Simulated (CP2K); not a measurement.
**B2O2 (diboron dioxide): HF/STO-3G**

What is the vertical singlet–triplet gap of B2O2 (diboron dioxide) at HF/STO-3G? 

The calculation is run with CP2K 2026.2.

2 further runs of the same task are left out: 2 set aside as unsound or not needed.

## 1. Starting point

The species is B2O2 (4 atoms), meant as a singlet with charge 0. SMILES: `O=BB=O`. The shape is that of a PBE0-D4/def2-TZVP optimisation.

Bond lengths: O1–B2 1.197 Å, B2–B3 1.640 Å, B3–O4 1.197 Å. Angles: O1–B2–B3 180.0°, B2–B3–O4 180.0°.

## 2. The energy at HF/STO-3G

File job.inp:

```
&GLOBAL
  PROJECT job
  RUN_TYPE ENERGY
  PRINT_LEVEL MEDIUM
&END

&FORCE_EVAL
  METHOD QUICKSTEP
  &DFT
    BASIS_SET_FILE_NAME ./sto_3g.basis
    POTENTIAL_FILE_NAME POTENTIAL
    &QS
      METHOD GAPW
      EPS_DEFAULT 1.0E-10
    &END
    &MGRID
      CUTOFF 280
      REL_CUTOFF 50
      NGRIDS 4
    &END
    &POISSON
      PERIODIC NONE
      POISSON_SOLVER WAVELET
    &END
    &SCF
      SCF_GUESS ATOMIC
      EPS_SCF 1.0E-07
      MAX_SCF 100
      ADDED_MOS 3
      &DIAGONALIZATION
        ALGORITHM STANDARD
      &END
      &MIXING
        METHOD DIRECT_P_MIXING
        ALPHA 0.4
      &END
    &END
    &XC
      &XC_FUNCTIONAL NONE
      &END
      &HF
        FRACTION 1
        &SCREENING
          EPS_SCHWARZ 1.0E-10
        &END
        &MEMORY
          MAX_MEMORY 1050
        &END
      &END
    &END
    &PRINT
      &MOMENTS
        PERIODIC F
        REFERENCE COM
        MAX_MOMENT 1
      &END
      &MO ON
        ENERGIES T
        OCCUPATION_NUMBERS T
        NDIGITS 6
        &EACH
          QS_SCF 0
        &END
        ADD_LAST NUMERIC
      &END
      &LOWDIN ON
      &END
      &HIRSHFELD OFF
      &END
    &END
  &END
  &SUBSYS
    &CELL
      ABC 13.6 13.6 13.6
      PERIODIC NONE
    &END
    &COORD
      O     -0.743090     0.459760     1.817650
      B     -0.302300     0.187070     0.739120
      B      0.302150    -0.186920    -0.739220
      O      0.743230    -0.459920    -1.817550
    &END
    &TOPOLOGY
      &CENTER_COORDINATES
      &END
    &END
    &KIND O
      BASIS_SET STO-3G
      POTENTIAL ALL
      LEBEDEV_GRID 194
      RADIAL_GRID 100
    &END
    &KIND B
      BASIS_SET STO-3G
      POTENTIAL ALL
      LEBEDEV_GRID 194
      RADIAL_GRID 100
    &END
  &END
&END
```

Run with:

```sh
OMP_NUM_THREADS=1 cp2k.psmp -i job.inp > job.out 2>&1
```

What it wrote:

```text
CP2K| version string:                                       CP2K version 2026.2
[...]
 GLOBAL| Method name                                                        CP2K
[...]
 GLOBAL| Run type                                                         ENERGY
[...]
 DFT| Spin restricted Kohn-Sham (RKS) calculation                            RKS
 DFT| Multiplicity                                                             1
[...]
 DFT| Charge                                                                   0
[...]
 QS| Method:                                                                GAPW
[...]
 QS| Density cutoff [a.u.]:                                                140.0
[...]
 QS| Relative density cutoff [a.u.]:                                        25.0
[...]
                             - Atoms:                                          4
[...]
                             - Spherical basis functions:                     20
[...]
 Number of electrons:                                                         26
[...]
     1 P_Mix/Diag. 0.40E+00    1.8     1.44157114      -196.3750148654 -1.96E+02
[...]
    16 DIIS/Diag.  0.26E-07    1.2     0.00000003      -196.5306117160 -9.38E-13
  *** SCF run converged in    16 steps ***
[...]
  Overlap energy of the core charge distribution:               0.00021614155703
  Self energy of the core charge distribution:               -178.32491607335095
  Core Hamiltonian energy:                                    -23.68978269317858
  Hartree energy:                                              35.40514319979495
  Exchange-correlation energy:                                  0.00000000000000
  Hartree-Fock Exchange energy:                               -24.46612669267273
[...]
                     Mulliken Population Analysis
 #  Atom  Element  Kind  Atomic population                           Net charge
       1     O        1          8.273420                             -0.273420
       2     B        2          4.726580                              0.273420
       3     B        2          4.726579                              0.273421
       4     O        1          8.273421                             -0.273421
 # Total charge                             26.000000                 -0.000000
[...]
  Dipole moment [Debye]
    X= -0.4665627E-03 Y=  0.4988932E-03 Z= -0.3228405E-03  Total=      0.0007555
 ENERGY| Total FORCE_EVAL ( QS ) energy [hartree]           -196.530611715977642
[...]
```

It took 22 s on 1 thread of Arm Neoverse V2, shared host; peak memory 0.94 GiB.

## 3. The triplet, same level

File job.inp:

```
&GLOBAL
   PROJECT_NAME job
   RUN_TYPE ENERGY
   PRINT_LEVEL MEDIUM
&END GLOBAL
&FORCE_EVAL
   METHOD QS
   &DFT
      BASIS_SET_FILE_NAME ./sto_3g.basis
      POTENTIAL_FILE_NAME POTENTIAL
      MULTIPLICITY 3
      SPIN_POLARIZED T
      &QS
         METHOD GAPW
         EPS_DEFAULT 1.0E-10
      &END QS
      &MGRID
         CUTOFF 280
         REL_CUTOFF 50
         NGRIDS 4
      &END MGRID
      &POISSON
         PERIODIC NONE
         POISSON_SOLVER WAVELET
      &END POISSON
      &SCF
         SCF_GUESS ATOMIC
         EPS_SCF 1.0E-06
         MAX_SCF 40
         &OT
            MINIMIZER DIIS
            PRECONDITIONER FULL_ALL
         &END OT
         &OUTER_SCF
            EPS_SCF 1.0E-06
            MAX_SCF 5
         &END OUTER_SCF
      &END SCF
      &XC
         &XC_FUNCTIONAL NONE
         &END XC_FUNCTIONAL
         &HF
            FRACTION 1
            &SCREENING
               EPS_SCHWARZ 1.0E-10
            &END SCREENING
            &MEMORY
               MAX_MEMORY 1050
            &END MEMORY
         &END HF
      &END XC
      ! extra output
      &PRINT
         &MOMENTS
            PERIODIC F
            REFERENCE COM
            MAX_MOMENT 1
         &END MOMENTS
         &MO_CUBES
            NLUMO 5
            NHOMO -1
            WRITE_CUBE F
         &END MO_CUBES
         &LOWDIN ON
         &END LOWDIN
         &HIRSHFELD OFF
         &END HIRSHFELD
         &MO_MOLDEN ON
            NDIGITS 8
            NLUMO 5
         &END MO_MOLDEN
      &END PRINT
   &END DFT
   ! atoms, cell and kinds
   &SUBSYS
      &CELL
         ABC 13.6 13.6 13.6
         PERIODIC NONE
      &END CELL
      &COORD
         SCALED T
         O    0.44535588   0.53381176   0.63364706
         B    0.47776691   0.51376103   0.55434338
         B    0.52221176   0.48626176   0.44564191
         O    0.55464412   0.46618824   0.36635294
      &END COORD
      &KIND O
         BASIS_SET STO-3G
         POTENTIAL ALL
         LEBEDEV_GRID 194
         RADIAL_GRID 100
      &END KIND
      &KIND B
         BASIS_SET STO-3G
         POTENTIAL ALL
         LEBEDEV_GRID 194
         RADIAL_GRID 100
      &END KIND
   &END SUBSYS
&END FORCE_EVAL
```

Run with:

```sh
OMP_NUM_THREADS=1 cp2k.psmp job.inp > job.out
```

What it wrote:

```text
CP2K| version string:                                       CP2K version 2026.2
[...]
 GLOBAL| Method name                                                        CP2K
[...]
 GLOBAL| Run type                                                         ENERGY
[...]
 DFT| Spin unrestricted (spin-polarized) Kohn-Sham calculation               UKS
 DFT| Multiplicity                                                             3
[...]
 DFT| Charge                                                                   0
[...]
 QS| Method:                                                                GAPW
[...]
 QS| Density cutoff [a.u.]:                                                140.0
[...]
 QS| Relative density cutoff [a.u.]:                                        25.0
[...]
                             - Atoms:                                          4
[...]
                             - Spherical basis functions:                     20
[...]
 Number of electrons:                                                         14
[...]
     1 OT DIIS     0.15E+00    1.9     0.37309643      -182.9342642241 -1.83E+02
[...]
    19 OT DIIS     0.15E+00    1.6     0.00000092      -196.3252862685 -1.58E-10
  *** SCF run converged in    19 steps ***
[...]
  Overlap energy of the core charge distribution:               0.00021614150008
  Self energy of the core charge distribution:               -178.32491607335095
  Core Hamiltonian energy:                                    -23.25699181588485
  Hartree energy:                                              35.27195088054666
  Exchange-correlation energy:                                  0.00000000000000
  Hartree-Fock Exchange energy:                               -24.60216325797909
[...]
                     Mulliken Population Analysis
 #  Atom  Element  Kind  Atomic population (alpha,beta) Net charge  Spin moment
       1     O        1         4.574387     3.562247    -0.136633     1.012140
       2     B        2         2.892890     1.904837     0.202273     0.988053
       3     B        2         2.202547     2.567353     0.230100    -0.364806
       4     O        1         4.330177     3.965564    -0.295740     0.364613
 # Total charge and spin       14.000000    12.000000     0.000000     2.000000
[...]
  Dipole moment [Debye]
    X= -0.8016543E+00 Y=  0.4960464E+00 Z=  0.1959647E+01  Total=      2.1746097
[...]
 HOMO - LUMO gap [eV] :   12.960272
 ENERGY| Total FORCE_EVAL ( QS ) energy [hartree]           -196.325286268488810
[...]
```

Wall time 99 s (1 thread of Arm Neoverse V2, shared host); peak memory 1 GiB.

## 4. Outcome

Level: HF/STO-3G.

```
                                        quantity          value
                           singlet: total energy  -196.53061 Eh
                          singlet: dipole moment         0.00 D
                            singlet: HOMO energy      -11.57 eV
                            singlet: LUMO energy        6.67 eV
                          singlet: HOMO–LUMO gap       18.24 eV
                           triplet: total energy  -196.32529 Eh
                          triplet: dipole moment         2.17 D
     triplet: HOMO energy (highest over α and β)       -4.88 eV
      triplet: LUMO energy (lowest over α and β)        2.82 eV
                                   triplet: ⟨S²⟩          2.055
vertical energy of the triplet above the singlet       5.587 eV
```

What this shows: At this shape the triplet lies 5.59 eV (129 kcal/mol) above the singlet. In a minimal basis such a difference can be off by several eV, whatever the method. The shape has a centre of inversion, so the dipole (triplet) should vanish: the solution has broken the symmetry.
